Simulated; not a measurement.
# CH5AlOSi: the cost of one run

Program: an electronic-structure code, Gaussian basis. Level of theory: the settings change from run to run. These are calculated values, not measurements.

**1. The relaxed structure**

An earlier PBE0-D4 in a triple-zeta def2 set relaxation fixed the geometry.

SMILES `[AlH2][CH]1O[SiH2]1`, 9 atoms, charge 0, spin multiplicity 1.

Atoms are counted from 1 here; the program's logs count them from 0.

Bond lengths: Al1–C2 1.935 Å, Al1–H5 1.585 Å, Al1–H6 1.588 Å, C2–O3 1.498 Å, C2–Si4 1.827 Å, C2–H7 1.093 Å, O3–Si4 1.652 Å, Si4–H8 1.479 Å, Si4–H9 1.478 Å. Angles: C2–Al1–H5 119.2°, C2–Al1–H6 118.2°, H5–Al1–H6 122.4°, Al1–C2–O3 119.0°, Al1–C2–Si4 118.8°, Al1–C2–H7 121.2°, O3–C2–Si4 58.6°, O3–C2–H7 111.0°, Si4–C2–H7 112.5°, C2–O3–Si4 70.7°, C2–Si4–O3 50.7°, C2–Si4–H8 122.2°, C2–Si4–H9 121.3°, O3–Si4–H8 116.9°, O3–Si4–H9 117.2°, H8–Si4–H9 113.4°.

Geometry (Å):

```xyz
9
CH5AlOSi
Al   -1.0997    1.3475    0.1915
C     0.5809    0.3891    0.2470
O     1.2127   -0.0444   -1.0408
Si    0.6093   -1.3669   -0.2551
H    -1.9561    1.3313   -1.1416
H    -1.6231    2.0215    1.5303
H     1.3405    0.6217    0.9979
H    -0.5623   -2.0315   -0.8662
H     1.5864   -2.3146    0.3202
```

**2. BHLYP/6-31G**

Options: charge +1, multiplicity 2, atoms shaken by 0.15 Å, relativity set to none, high accuracy.

Input file in.yaml:

```yaml
crystal:
  periodic: [false, false, false]
  atoms:
    - {symbol: Al, position_ang: [-1.451638, 1.375207, -0.117656]}
    - {symbol: C, position_ang: [0.738213, 0.490428, 0.234013]}
    - {symbol: O, position_ang: [1.263293, -0.100830, -1.053493]}
    - {symbol: Si, position_ang: [0.645215, -1.747880, -0.195719]}
    - {symbol: H, position_ang: [-2.171395, 1.236134, -1.069006]}
    - {symbol: H, position_ang: [-1.668096, 2.193497, 1.570031]}
    - {symbol: H, position_ang: [1.422564, 0.736087, 0.964028]}
    - {symbol: H, position_ang: [-0.585682, -2.039660, -0.959143]}
    - {symbol: H, position_ang: [1.568644, -2.069861, 0.223412]}
basis:
  gaussian: {orbitals: 6-31G}
total_charge: 1
magnetization: {spin_polarized: true, initial_magnetization: 1}
hamiltonian: {xc: {name: BHLYP}, pseudopotentials: {relativity: none}}
accuracy: high
```

On the command line:

```sh
dft run in.yaml --threads 2 --pin off --events-out ev --progress --plain --max-ram 4352MiB
```

Q: Estimate wall time and peak memory on 2 threads of Arm Neoverse V1, shared host.

About 6.5 s, with a peak of 0.28 GiB.
